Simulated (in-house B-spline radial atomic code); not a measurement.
# Bh⁴⁹⁺: excited configurations in jj coupling

How much energy does it take to promote electrons of Bh⁴⁹⁺ to other shells? Each configuration is solved by itself and compared with the reference.

Method: Dirac-Hartree-Fock, average of configuration, Fermi nucleus, basis-set limit. Code: in-house B-spline radial atomic code version 1.

## Step 1: The system

- element: bohrium (Z = 107)
- charge: +49
- electrons: 58
- configuration: 1s2 2s2 2p6 3s2 3p6 3d10 4s2 4p6 4d10 4f-6 4f+6
- Hamiltonian: Dirac-Coulomb
- nucleus: Fermi, rms radius 5.973 fm

In configurations, a minus sign after the shell means j = l − 1/2 and a plus sign j = l + 1/2; the count of electrons follows.

The configuration is taken from the isoelectronic series, and need not be the lowest at this charge.

Settings of the run:

```ini
Z = 107
electrons = 58.0
configuration = 1s2 2s2 2p6 3s2 3p6 3d10 4s2 4p6 4d10 4f-6 4f+6
hamiltonian = dirac
method = hf
spin_polarised = False
nucleus = fermi
rms_radius = 5.973322202599964
mass_number = 270
atomic_mass = 270.133366
speed_of_light = 137.035999084
```

This reference run was done before. Its total energy is -40309.510571 hartree, and its levels are (the highest eight at most):

| orbital | occupation | energy (eV) | <r> (bohr) |
| --- | --- | --- | --- |
| 3d5/2 | 6 | -7502.33 | 0.1164 |
| 4s1/2 | 2 | -4473.48 | 0.2446 |
| 4p1/2 | 2 | -4249.49 | 0.2402 |
| 4p3/2 | 4 | -3642.44 | 0.2765 |
| 4d3/2 | 4 | -3297.42 | 0.2667 |
| 4d5/2 | 6 | -3185.58 | 0.2768 |
| 4f5/2 | 6 | -2746.05 | 0.2531 |
| 4f7/2 | 6 | -2712.34 | 0.2578 |

## Step 2: 1s2 2s2 2p6 3s2 3p6 3d10 4s2 4p6 4d10 4f-3 4f+8 5p+1

The settings differ from step 1 so:

```diff
@@ -2,3 +2,3 @@
 electrons = 58.0
-configuration = 1s2 2s2 2p6 3s2 3p6 3d10 4s2 4p6 4d10 4f-6 4f+6
+configuration = 1s2 2s2 2p6 3s2 3p6 3d10 4s2 4p6 4d10 4f-3 4f+8 5p+1
 hamiltonian = dirac
```

Results of the run (chosen fields of its result record, rounded):

```text
status: converged
iterations: 8
energy [hartree]: {"total": -40279.8570755, "kinetic": 55168.1639207, "nuclear": -104620.288868, "coulomb": 9701.55368333, "exact_exchange": -529.285811831}
breit [hartree]: {"gaunt": 72.69063, "retardation": -7.404149, "frequency_dependence": -2.073115}
qed [hartree]: {"self_energy": 68.01798, "uehling": -22.13522, "wichmann_kroll": 1.359065}
recoil [hartree]: 0.04272125
total_with_corrections [hartree]: -40169.359163
orbitals [hartree, bohr; first row names the columns]:
  - ["name", "occ", "eps", "<r>"]
  - ["1s1/2", 2.0, -6334.4494, 0.010696]
  - ["2s1/2", 2.0, -1328.7143, 0.043914]
  - ["2p1/2", 2.0, -1291.0257, 0.034589]
  - ["2p3/2", 4.0, -982.19442, 0.047047]
  - ["3s1/2", 2.0, -409.8798, 0.1153]
  - ["3p1/2", 2.0, -392.3027, 0.10714]
  - ["3p3/2", 4.0, -317.46459, 0.12899]
  - ["3d3/2", 4.0, -290.64536, 0.11022]
  - ["3d5/2", 6.0, -277.50509, 0.11645]
  - ["4s1/2", 2.0, -165.56487, 0.24394]
  - ["4p1/2", 2.0, -157.06682, 0.23961]
  - ["4p3/2", 4.0, -134.98284, 0.27553]
  - ["4d3/2", 4.0, -121.75874, 0.26594]
  - ["4d5/2", 6.0, -118.31322, 0.27539]
  - ["4f5/2", 3.0, -101.91088, 0.25172]
  - ["4f7/2", 8.0, -100.93674, 0.25604]
  - ["5p3/2", 1.0, -73.261635, 0.50109]
sum_r [bohr^k]: {"-1": 978.3143, "1": 10.5569, "2": 2.857604}
energy_minus_base [hartree]: 29.6534958
energy_minus_base_with_corrections [hartree]: 29.6466146
```

Wall time 0.55 s (1 thread, shared host).

energy_minus_base is the energy less that of the reference run.

## Step 3: Run with 1s2 2s2 2p6 3s2 3p6 3d10 4s2 4p6 4d10 4f-5 4f+7

The settings differ from step 2 so:

```diff
@@ -2,3 +2,3 @@
 electrons = 58.0
-configuration = 1s2 2s2 2p6 3s2 3p6 3d10 4s2 4p6 4d10 4f-3 4f+8 5p+1
+configuration = 1s2 2s2 2p6 3s2 3p6 3d10 4s2 4p6 4d10 4f-5 4f+7
 hamiltonian = dirac
```

From the record:

```text
status: converged
iterations: 8
energy [hartree]: {"total": -40308.3470338, "kinetic": 55192.6867341, "nuclear": -104745.329096, "coulomb": 9776.99854311, "exact_exchange": -532.703215368}
breit [hartree]: {"gaunt": 72.67717, "retardation": -7.393296, "frequency_dependence": -2.059572}
qed [hartree]: {"self_energy": 67.98618, "uehling": -22.13359, "wichmann_kroll": 1.358939}
recoil [hartree]: 0.04264672
total_with_corrections [hartree]: -40197.8685609
orbitals [hartree, bohr; first row names the columns]:
  - ["name", "occ", "eps", "<r>"]
  - ["1s1/2", 2.0, -6333.2281, 0.010696]
  - ["2s1/2", 2.0, -1327.293, 0.043911]
  - ["2p1/2", 2.0, -1289.667, 0.034585]
  - ["2p3/2", 4.0, -980.74269, 0.047042]
  - ["3s1/2", 2.0, -408.32279, 0.11532]
  - ["3p1/2", 2.0, -390.85483, 0.10718]
  - ["3p3/2", 4.0, -315.87025, 0.12904]
  - ["3d3/2", 4.0, -289.31598, 0.11034]
  - ["3d5/2", 6.0, -275.84539, 0.11645]
  - ["4s1/2", 2.0, -164.42039, 0.24454]
  - ["4p1/2", 2.0, -156.09265, 0.24018]
  - ["4p3/2", 4.0, -133.9138, 0.27647]
  - ["4d3/2", 4.0, -121.03305, 0.26677]
  - ["4d5/2", 6.0, -117.19014, 0.27664]
  - ["4f5/2", 5.0, -100.87545, 0.25314]
  - ["4f7/2", 7.0, -99.742963, 0.25765]
sum_r [bohr^k]: {"-1": 979.4829, "1": 10.33929, "2": 2.668662}
energy_minus_base [hartree]: 1.1635375
energy_minus_base_with_corrections [hartree]: 1.13721671
```

It took 0.53 s on 1 thread, shared host.

## Step 4: Configuration 1s2 2s2 2p6 3s2 3p6 3d10 4s2 4p6 4d10 4f-4 4f+8

The settings differ from step 3 so:

```diff
@@ -2,3 +2,3 @@
 electrons = 58.0
-configuration = 1s2 2s2 2p6 3s2 3p6 3d10 4s2 4p6 4d10 4f-5 4f+7
+configuration = 1s2 2s2 2p6 3s2 3p6 3d10 4s2 4p6 4d10 4f-4 4f+8
 hamiltonian = dirac
```

From the record:

```text
status: converged
iterations: 8
energy [hartree]: {"total": -40307.2892539, "kinetic": 55189.5566809, "nuclear": -104738.923995, "coulomb": 9775.49802039, "exact_exchange": -533.419960016}
breit [hartree]: {"gaunt": 72.65575, "retardation": -7.393286, "frequency_dependence": -2.060224}
qed [hartree]: {"self_energy": 67.99029, "uehling": -22.13373, "wichmann_kroll": 1.358948}
recoil [hartree]: 0.04264966
total_with_corrections [hartree]: -40196.8288585
orbitals [hartree, bohr; first row names the columns]:
  - ["name", "occ", "eps", "<r>"]
  - ["1s1/2", 2.0, -6333.2896, 0.010696]
  - ["2s1/2", 2.0, -1327.3573, 0.043911]
  - ["2p1/2", 2.0, -1289.7291, 0.034585]
  - ["2p3/2", 4.0, -980.8093, 0.047042]
  - ["3s1/2", 2.0, -408.37586, 0.11532]
  - ["3p1/2", 2.0, -390.85253, 0.10716]
  - ["3p3/2", 4.0, -315.95868, 0.12904]
  - ["3d3/2", 4.0, -289.25089, 0.11028]
  - ["3d5/2", 6.0, -275.98379, 0.11648]
  - ["4s1/2", 2.0, -164.4423, 0.24452]
  - ["4p1/2", 2.0, -156.01837, 0.24018]
  - ["4p3/2", 4.0, -133.96965, 0.27642]
  - ["4d3/2", 4.0, -120.88724, 0.26686]
  - ["4d5/2", 6.0, -117.31167, 0.27651]
  - ["4f5/2", 4.0, -100.83449, 0.25314]
  - ["4f7/2", 8.0, -99.808423, 0.25756]
sum_r [bohr^k]: {"-1": 979.423, "1": 10.34231, "2": 2.670257}
energy_minus_base [hartree]: 2.22131742
energy_minus_base_with_corrections [hartree]: 2.17691904
```

Wall time 0.5 s (1 thread, shared host).

## Step 5: Energies above the reference

| net move | configuration | energy above the reference (eV) | with Breit, QED, recoil (eV) | largest <r> (bohr) |
| --- | --- | --- | --- | --- |
| 4f5/2 → 4f7/2 | 1s2 2s2 2p6 3s2 3p6 3d10 4s2 4p6 4d10 4f-5 4f+7 | 31.661 | 30.945 | 0.277 |
| 2×4f5/2 → 2×4f7/2 | 1s2 2s2 2p6 3s2 3p6 3d10 4s2 4p6 4d10 4f-4 4f+8 | 60.445 | 59.237 | 0.277 |
| 3×4f5/2 → 2×4f7/2, 5p3/2 | 1s2 2s2 2p6 3s2 3p6 3d10 4s2 4p6 4d10 4f-3 4f+8 5p+1 | 806.91 | 806.73 | 0.501 |

The lowest of them is 4f5/2 → 4f7/2 at 31.661 eV and the highest 3×4f5/2 → 2×4f7/2, 5p3/2 at 806.91 eV. These are averages over configurations, without correlation, not spectroscopic levels.
